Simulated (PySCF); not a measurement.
# C6H4INO2: the cost of one run

Programs: PySCF 2.14.0, with routines of our own; each step states its level. All values are computed. Atoms count from 0.

1 further run of the same task is left out (for a basis unfit for spin-orbit shieldings).

## Step 1: The starting structure

14 atoms, charge 0, multiplicity 1; geometry from: GFN2-xTB.

## Step 2: Relaxing the molecule at PBE0-D3(BJ)/def2-SVP

Job settings and geometry (Å):

```
{"job": {"xc": "PBE0", "basis": "def2-SVP", "d3": "d3bj", "grid": 1, "maxiter": 30, "shake": 0.01, "kind": "geom"}, "charge": 0, "multiplicity": 1}
O      3.022590     0.304980     0.469900
N      2.240470    -0.434730    -0.095410
O      2.562280    -1.433580    -0.695550
C      0.864560    -0.146370    -0.041890
C     -0.026230    -1.249250    -0.163380
C     -1.394310    -1.067190    -0.088060
C     -1.900390     0.201710     0.079570
C     -1.051050     1.300950     0.167090
C      0.310470     1.138080     0.143940
I      1.496700     2.863490     0.239150
H      0.407380    -2.222620    -0.278030
H     -2.040190    -1.923760    -0.156100
H     -3.005640     0.363320     0.121630
H     -1.493790     2.289890     0.289390
```

The run is started by

```sh
$ OMP_NUM_THREADS=1 python heavy_run.py task.json out
```

One launch serves the whole session: the jobs run in the order shown.

Q: Estimate the wall time and peak memory of this first job on 1 thread of AMD EPYC, shared host.

About 7.1 min, with a peak of 0.74 GiB.
